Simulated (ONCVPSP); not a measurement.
# Sn: generating and testing an ONCV potential

Task: generate the file, and judge it by its errors in other configurations, its logarithmic derivatives, its ghosts and its cutoff.

Program: ONCVPSP 4.0.1. Reference atom: LDA (Perdew-Wang 92), scalar-relativistic, spherical and spin-unpolarised. All values are calculated.

## (1) Starting point

The settings as typed:

```
element                 : tin (Sn, Z = 50)
type                    : optimised norm-conserving Vanderbilt (ONCV)
frozen core             : [Kr] 4d10
valence charge          : 4
reference configuration : 5s1.5 5p2.5
partial waves           : 5s: rc 1.90 bohr, ncon 3, nbas 6, qcut 2.8 1/bohr, 2 projectors, debl 3.6 Ha; 5p: rc 1.90 bohr, ncon 3, nbas 7, qcut 4.5 1/bohr, local; d scattering state at 0.03 Ha: rc 2.55 bohr, ncon 5, nbas 8, qcut 3.4 1/bohr, 2 projectors, debl 2.9 Ha
local potential         : the p channel
core correction         : Teter function fitted to the true core (icmod 2), fcfact 0.35
```

The nodes and maxima of the atom's own shells, from an earlier all-electron run, set the scale for the radii.

All-electron outer shells of the reference configuration (LDA (PZ), scalar-relativistic, ld1.x):

```tsv
shell	level (eV)	outermost node (bohr)	outermost maximum (bohr)
4p	-90.33	0.41	0.79
4d	-26.64	0.39	0.88
5s	-11.26	0.98	1.99
5p	-4.19	1.09	2.52
```

## (2) The generation run

File Sn.dat:

```
# ATOM AND REFERENCE CONFIGURATION
# atsym  z   nc   nv     iexc    psfile
  Sn 50.00    9    2  -001012      upf
#
#   n    l    f
    1    0    2.00
    2    0    2.00
    2    1    6.00
    3    0    2.00
    3    1    6.00
    3    2   10.00
    4    0    2.00
    4    1    6.00
    4    2   10.00
    5    0    1.50
    5    1    2.50
#
# PSEUDOPOTENTIAL AND OPTIMIZATION
# lmax
    2
#
#   l,   rc,      ep,       ncon, nbas, qcut
    0    1.90    0.00    3    6    2.80
    1    1.90    0.00    3    7    4.50
    2    2.55    0.03    5    8    3.40
#
# LOCAL POTENTIAL
# lloc, lpopt,  rc(5),   dvloc0
    1    5    1.90    0.00
#
# VANDERBILT-KLEINMAN-BYLANDER PROJECTORs
# l, nproj, debl
    0    2    3.60
    1    0    2.10
    2    2    2.90
#
# MODEL CORE CHARGE
# icmod, fcfact, rcfact
    2    0.35    0.75
#
# LOG DERIVATIVE ANALYSIS
# epsh1, epsh2, depsh
   -2.00    5.00    0.02
#
# OUTPUT GRID
# rlmax, drl
    6.00    0.01
#
# TEST CONFIGURATIONS
# ncnf
    4
# nvcnf
#   n    l    f
    2
    5    0    2.00
    5    1    2.00
#
    2
    5    0    2.00
    5    1    1.00
#
    2
    5    0    2.00
    5    1    0.00
#
    2
    5    0    1.00
    5    1    0.00
#
```

Run with:

```bash
oncvpsp.x < Sn.dat > Sn.out
```

The output, Sn.out (without the consistency checks and plot data):

```text
ONCVPSP  (Optimized Norm-Conservinng Vanderbilt PSeudopotential)
scalar-relativistic version 4.0.1

#   n    l    f        energy (Ha)
    1    0    2.00    -1.0650296E+03
    2    0    2.00    -1.6083869E+02
    2    1    6.00    -1.4447613E+02
    3    0    2.00    -3.1041104E+01
    3    1    6.00    -2.5693682E+01
    3    2   10.00    -1.7436351E+01
    4    0    2.00    -4.9404604E+00
    4    1    6.00    -3.3198977E+00
    4    2   10.00    -9.7939981E-01
    5    0    1.50    -4.1378683E-01
    5    1    2.50    -1.5366663E-01

Reference configufation results
  iterations    25
  all-electron total energy (Ha)   -6.17173815D+03

Begin loop to  construct optimized pseudo wave functions
and semi-local pseudopoentials for all angular momenta

   Wellstate for l =  0  n =  7
     eigenvalue =   3.1862
     asymptotic potential =   3.6862
     half-point radius =  3.2956

Calculating optimized projector #   1

 for l=   0

    Fraction of norm inside rc  0.310694
    Optimizing pswf for qcut=   2.80 a_B^-1,  ecut=   3.91 Ha
    Residual kinetic energy error=  1.01D-02 Ha

    Energy error per electron        Cutoff
         Ha          eV             Ha
         0.01000     0.27211        3.95
         0.00100     0.02721       18.41
         0.00010     0.00272       26.56
         0.00001     0.00027       53.17

Calculating optimized projector #   2

 for l=   0

    Fraction of norm inside rc  0.111059
    Optimizing pswf for qcut=   2.80 a_B^-1,  ecut=   3.91 Ha
    Residual kinetic energy error=  2.96D-01 Ha

    Energy error per electron        Cutoff
         Ha          eV             Ha
         0.01000     0.27211       13.23
         0.00100     0.02721       28.16
         0.00010     0.00272       33.52
         0.00001     0.00027       48.59

Calculating optimized projector #   1

 for l=   1

    Fraction of norm inside rc  0.127553
    Optimizing pswf for qcut=   4.49 a_B^-1,  ecut=  10.10 Ha
    Residual kinetic energy error=  7.48D-05 Ha

    Energy error per electron        Cutoff
         Ha          eV             Ha
         0.01000     0.27211        1.63
         0.00100     0.02721        5.33
         0.00010     0.00272        7.84
         0.00001     0.00027       53.88

   Wellstate for l =  2  n =  5
     eigenvalue =   0.0300
     asymptotic potential =   0.5300
     half-point radius = 35.5859

   Wellstate for l =  2  n =  7
     eigenvalue =   2.9300
     asymptotic potential =   3.4300
     half-point radius =  4.1534

Calculating optimized projector #   1

 for l=   2

    Fraction of norm inside rc  0.009176
    Optimizing pswf for qcut=   3.40 a_B^-1,  ecut=   5.77 Ha
    Residual kinetic energy error=  1.18D-03 Ha

    Energy error per electron        Cutoff
         Ha          eV             Ha
         0.01000     0.27211        0.42
         0.00100     0.02721        6.33
         0.00010     0.00272       28.53
         0.00001     0.00027       33.98

Calculating optimized projector #   2

 for l=   2

    Fraction of norm inside rc  0.192436
    Optimizing pswf for qcut=   3.40 a_B^-1,  ecut=   5.77 Ha
    Residual kinetic energy error=  7.75D-01 Ha

    Energy error per electron        Cutoff
         Ha          eV             Ha
         0.01000     0.27211       41.99
         0.00100     0.02721       47.08
         0.00010     0.00272       55.11
         0.00001     0.00027       67.81

Construct Vanderbilt / Kleinmman-Bylander projectors

B matrix Hermiticity error, ll=   0
   1   2   -2.7358E-04

  Orthonormal projector coefficients  3.6073E+00 -7.9838E-01

B matrix Hermiticity error, ll=   2
   1   2   -3.0361E-05

  Orthonormal projector coefficients  2.9145E+01 -9.1604E+00

Model core correction analysis
  based on d2Exc/dn_idn_j

d2excae - all-electron derivatives

   -2.329201D-02   -1.899500D-02
   -1.899438D-02   -2.121540D-02

d2excps - pseudofunction derivatives with no core correction

   -3.955696D-02   -2.675383D-02
   -2.675863D-02   -2.531798D-02

rms 2nd derivative error    1.002325E-02

amplitude prefactor, scale prefactor
    9.8106    1.1786

d2excps - pseudofunction derivatives with core correction

   -2.590735D-02   -2.033774D-02
   -2.033722D-02   -2.198727D-02

rms 2nd derivative error    1.661474E-03

Pseudoatom total energy   -3.360378

Diagnostic tests using Vanderbilt-Kleinman-Bylander pseudopotentials
  1 or more projectors used as specified by nproj input data

   l    rcore       rmatch      e in        delta e   norm test  slope test

   0   1.9015022   1.9592359  -0.4137868   0.0000635   1.0000956   0.9962739
   0   1.9015022   1.9592359   3.1862132  -0.0000580   1.0002862   1.0002862

   1   1.9015022   1.9592359  -0.1536666  -0.0000144   0.9999415   1.0001256

   2   2.5644596   2.6423221   0.0300000   0.0000026   1.0000098   1.0000098
   2   2.5644596   2.6423221   2.9300000   0.0000234   1.0056605   1.0056605

 Testing for bound ghosts
   n   l    E NL Schr. Eq   E Basis Diag.   E Cutoff

   1   0       -0.413723       -0.409152     34.47

 Testing for highly-localized positive-energy ghosts
       l    <radius>/rc     E Basis Diag.   E Cutoff

       2        0.434055        2.895170     51.81  WARNING - GHOST(+)

       2        0.451002       18.818602     51.81  WARNING - GHOST(+)

       2        0.738806       49.524983     51.81  WARNING - GHOST(+)

Test configuration 0

   n   l     f        eae           eps        diff
   1   0  2.0000-1065.02962977
   2   0  2.0000 -160.83868863
   2   1  6.0000 -144.47612802
   3   0  2.0000  -31.04110369
   3   1  6.0000  -25.69368208
   3   2 10.0000  -17.43635116
   4   0  2.0000   -4.94046038
   4   1  6.0000   -3.31989774
   4   2 10.0000   -0.97939981
   5   0  1.5000   -0.41378683   -0.41372334    6.35D-05
   5   1  2.5000   -0.15366663   -0.15368103   -1.44D-05

    Total energies and differences
      AE_ref= -6.17173815D+03  AE_tst= -6.17173815D+03  dif=  0.00D+00
      PS_ref= -3.36037819D+00  PS_tst= -3.36037819D+00  dif=  1.78D-15
      PSP excitation error= -1.78D-15

Test configuration 1

   n   l     f        eae           eps        diff
   1   0  2.0000-1065.00076420
   2   0  2.0000 -160.81036882
   2   1  6.0000 -144.44786101
   3   0  2.0000  -31.01242538
   3   1  6.0000  -25.66502207
   3   2 10.0000  -17.40774624
   4   0  2.0000   -4.91181856
   4   1  6.0000   -3.29137257
   4   2 10.0000   -0.95195564
   5   0  2.0000   -0.39728240   -0.39668227    6.00D-04
   5   1  2.0000   -0.14213463   -0.14201012    1.25D-04

    Total energies and differences
      AE_ref= -6.17173815D+03  AE_tst= -6.17186696D+03  dif= -1.29D-01
      PS_ref= -3.36037819D+00  PS_tst= -3.48906826D+00  dif= -1.29D-01
      PSP excitation error= -1.27D-04

Test configuration 2

   n   l     f        eae           eps        diff
   1   0  2.0000-1065.29930900
   2   0  2.0000 -161.10731984
   2   1  6.0000 -144.74501208
   3   0  2.0000  -31.30906263
   3   1  6.0000  -25.96167581
   3   2 10.0000  -17.70433789
   4   0  2.0000   -5.20798930
   4   1  6.0000   -3.58749486
   4   2 10.0000   -1.24699447
   5   0  2.0000   -0.66727465   -0.66728809   -1.34D-05
   5   1  1.0000   -0.38657080   -0.38655679    1.40D-05

    Total energies and differences
      AE_ref= -6.17173815D+03  AE_tst= -6.17160634D+03  dif=  1.32D-01
      PS_ref= -3.36037819D+00  PS_tst= -3.22851210D+00  dif=  1.32D-01
      PSP excitation error= -5.50D-05

Test configuration 3

   n   l     f        eae           eps        diff
   1   0  2.0000-1065.65511441
   2   0  2.0000 -161.45983755
   2   1  6.0000 -145.09792221
   3   0  2.0000  -31.66081919
   3   1  6.0000  -26.31346242
   3   2 10.0000  -18.05601772
   4   0  2.0000   -5.55827565
   4   1  6.0000   -3.93755159
   4   2 10.0000   -1.59461172
   5   0  2.0000   -0.97496021   -0.97738849   -2.43D-03

    Total energies and differences
      AE_ref= -6.17173815D+03  AE_tst= -6.17108237D+03  dif=  6.56D-01
      PS_ref= -3.36037819D+00  PS_tst= -2.70386429D+00  dif=  6.57D-01
      PSP excitation error= -7.33D-04

Test configuration 4

   n   l     f        eae           eps        diff
   1   0  2.0000-1066.10896006
   2   0  2.0000 -161.90766057
   2   1  6.0000 -145.54613910
   3   0  2.0000  -32.10825062
   3   1  6.0000  -26.76088490
   3   2 10.0000  -18.50318867
   4   0  2.0000   -6.00258913
   4   1  6.0000   -4.38099479
   4   2 10.0000   -2.03153991
   5   0  1.0000   -1.33969498   -1.34928367   -9.59D-03

    Total energies and differences
      AE_ref= -6.17173815D+03  AE_tst= -6.16992671D+03  dif=  1.81D+00
      PS_ref= -3.36037819D+00  PS_tst= -1.54227838D+00  dif=  1.82D+00
      PSP excitation error= -6.67D-03
```

Run time: 4.1 s. Hardware: 1 thread, shared host.

Partial waves on a coarse radial grid (AE all-electron, PS pseudo):

| r (bohr) | 5s AE | 5s PS |
| --- | --- | --- |
| 0.128 | -0.0596 | 0.0158 |
| 0.255 | 0.2333 | 0.0360 |
| 0.382 | 0.0192 | 0.0638 |
| 0.510 | -0.2578 | 0.1001 |
| 0.638 | -0.3593 | 0.1437 |
| 0.765 | -0.2944 | 0.1927 |
| 0.893 | -0.1349 | 0.2475 |
| 1.020 | 0.0547 | 0.3084 |
| 1.148 | 0.2389 | 0.3778 |
| 1.275 | 0.3963 | 0.4544 |
| 1.402 | 0.5218 | 0.5349 |
| 1.530 | 0.6158 | 0.6123 |
| 1.658 | 0.6801 | 0.6761 |
| 1.785 | 0.7191 | 0.7182 |
| 1.912 | 0.7375 | 0.7375 |
| 2.040 | 0.7397 | 0.7396 |
| 2.168 | 0.7291 | 0.7290 |
| 2.295 | 0.7091 | 0.7090 |
| 2.422 | 0.6822 | 0.6822 |
| 2.550 | 0.6503 | 0.6503 |
| 2.678 | 0.6153 | 0.6153 |
| 2.805 | 0.5789 | 0.5789 |
| 2.932 | 0.5417 | 0.5418 |
| 3.060 | 0.5044 | 0.5045 |
| 3.188 | 0.4679 | 0.4679 |
| 3.315 | 0.4327 | 0.4327 |

Densities times 4π (e/bohr³); a dash where the program caps the true core:

| r (bohr) | pseudo valence | true core | model core |
| --- | --- | --- | --- |
| 0.128 | 0.02329 | – | 4.12 |
| 0.382 | 0.04806 | – | 3.811 |
| 0.638 | 0.09825 | – | 3.253 |
| 0.893 | 0.1664 | – | 2.56 |
| 1.148 | 0.2571 | – | 1.848 |
| 1.402 | 0.3606 | 3.736 | 1.22 |
| 1.658 | 0.4269 | 1.319 | 0.7252 |
| 1.912 | 0.418 | 0.4861 | 0.3866 |
| 2.168 | 0.3548 | 0.1848 | 0.1796 |
| 2.422 | 0.2783 | 0.07304 | 0.0713 |
| 2.678 | 0.2083 | 0.02936 | 0.02255 |
| 2.932 | 0.1523 | 0.01212 | 0.005155 |
| 3.188 | 0.1093 | 0.005041 | 0.0005826 |

## (3) Transferability, from the output's test configurations

Energies count from the reference configuration 5s1.5 5p2.5; the error is all-electron less pseudo.

| valence configuration | charge | ΔE all-electron (eV) | error AE − PS (meV) |
| --- | --- | --- | --- |
| 5s2 5p2 | 0 | -3.505 | -3.5 |
| 5s2 5p1 | +1 | 3.587 | -1.5 |
| 5s2 5p0 | +2 | 17.845 | -20 |
| 5s1 5p0 | +3 | 49.292 | -181 |

## (4) Does it scatter like the atom?

Taken from the files of the generation run. The phase is arctan(r·R′/R) of the radial function R, unwrapped, with energies in Ha. A pole is an energy at which the radial function vanishes at the test radius. The pseudo phase is shifted by a multiple of π to meet the all-electron one at the reference energy. Levels narrower than the energy grid can be missing from the poles. n/a: a narrow level or a reset projector energy made the automatic matching unsafe. The last column is the largest difference on the grid between −0.5 and +0.5 Ha.

| channel | radius (bohr) | reference (Ha) | poles AE | poles PS | window around the reference with phases within 0.05 rad (Ha) | largest difference near zero (rad) |
| --- | --- | --- | --- | --- | --- | --- |
| s | 1.92 | -0.41 | 2.18 | 2.17 | below 4.7 | 0.001 |
| p | 1.92 | -0.15 | 3.19 | 2.49 | below 2.0 | 0.018 |
| d | 2.60 | 0.03 | -0.94, 2.05 | 1.72 | n/a | n/a |

Phases (rad) along the scan:

| E (Ha) | d AE | d PS | s AE | s PS |
| --- | --- | --- | --- | --- |
| -1.98 | 1.321 | -1.791 | 1.050 | 1.042 |
| -1.62 | 1.277 | -1.815 | 0.904 | 0.897 |
| -1.26 | 1.167 | -1.848 | 0.641 | 0.635 |
| -0.90 | -1.684 | -1.897 | 0.146 | 0.142 |
| -0.54 | -1.937 | -1.981 | -0.507 | -0.507 |
| -0.18 | -2.147 | -2.157 | -0.953 | -0.953 |
| 0.18 | -2.677 | -2.690 | -1.188 | -1.189 |
| 0.54 | -3.786 | -3.911 | -1.321 | -1.323 |
| 0.90 | -4.330 | -4.427 | -1.407 | -1.408 |
| 1.26 | -4.529 | -4.604 | -1.467 | -1.469 |
| 1.62 | -4.631 | -4.694 | -1.513 | -1.515 |
| 1.98 | -4.701 | -4.755 | -1.552 | -1.552 |
| 2.34 | -4.761 | -4.805 | -1.585 | -1.586 |
| 2.70 | -4.825 | -4.853 | -1.616 | -1.617 |
| 3.06 | -4.918 | -8.044 | -1.648 | -1.648 |
| 3.42 | -5.113 | -8.109 | -1.682 | -1.682 |
| 3.78 | -5.905 | -8.200 | -1.721 | -1.722 |
| 4.14 | -7.259 | -8.348 | -1.770 | -1.776 |
| 4.50 | -7.577 | -8.626 | -1.837 | -1.861 |
| 4.86 | -7.689 | -9.196 | -1.942 | -2.033 |

## (5) Convergence and ghost test

From the same output: the cutoffs (Ha) at which the residual kinetic energy of the hardest occupied pseudo-wave falls to 1 and 0.1 mHa per electron are 18 Ha and 27 Ha.

The program's own ghost test: no bound ghost flagged; GHOST(+) flagged for d at 78.8 eV, d at 512.1 eV, d at 1347.6 eV.

Cutoff (Ha) at which the first wave of each channel reaches a given error (Ha per electron):

| error | s | p | d |
| --- | --- | --- | --- |
| 1.0e-02 | 3.9 | 1.6 | 0.4 |
| 3.2e-03 | 8.4 | 4.0 | 1.0 |
| 1.0e-03 | 18.4 | 5.3 | 6.3 |
| 3.2e-04 | 22.5 | 6.5 | 17.0 |
| 1.0e-04 | 26.6 | 7.8 | 28.5 |
| 3.2e-05 | 37.7 | 40.5 | 31.9 |
| 1.0e-05 | 53.2 | 53.9 | 34.0 |

## (6) What came out

```
                                                quantity                                                              value
  cutoffs for 1 and 0.1 mHa per electron, occupied waves                                                    18 Ha and 27 Ha
                                            bound ghosts                                                         none found
                                          GHOST(+) flags  d at 79 eV, d at 512 eV (1 near or above the test basis's cutoff)
                            largest test error (AE − PS)                                              -181 meV, for 5s1 5p0
largest phase difference near zero energy, channels read                                                          0.018 rad
 rms error of d²Exc/dn², without and with the model core                                                 10.02 and 1.66 mHa
```

The worst unpolarised test, 5s1 5p0, is off by 181 meV on 49.3 eV; by total energies transferability rates as poor. That test lies far up in energy; among those under 40 eV, nearer to bonding, the largest error is 20 meV. It counts as of middling hardness, with 18 Ha needed at the looser tolerance. The 5s wave sets it; 5p needs 5 Ha. The program's ghost test flags no bound state. Near zero energy the phases of the channels with partial waves that could be evaluated agree within 0.018 rad. The program also flags highly localised states, GHOST(+) (d). These are tests on the free atom; a crystal test is still owed.
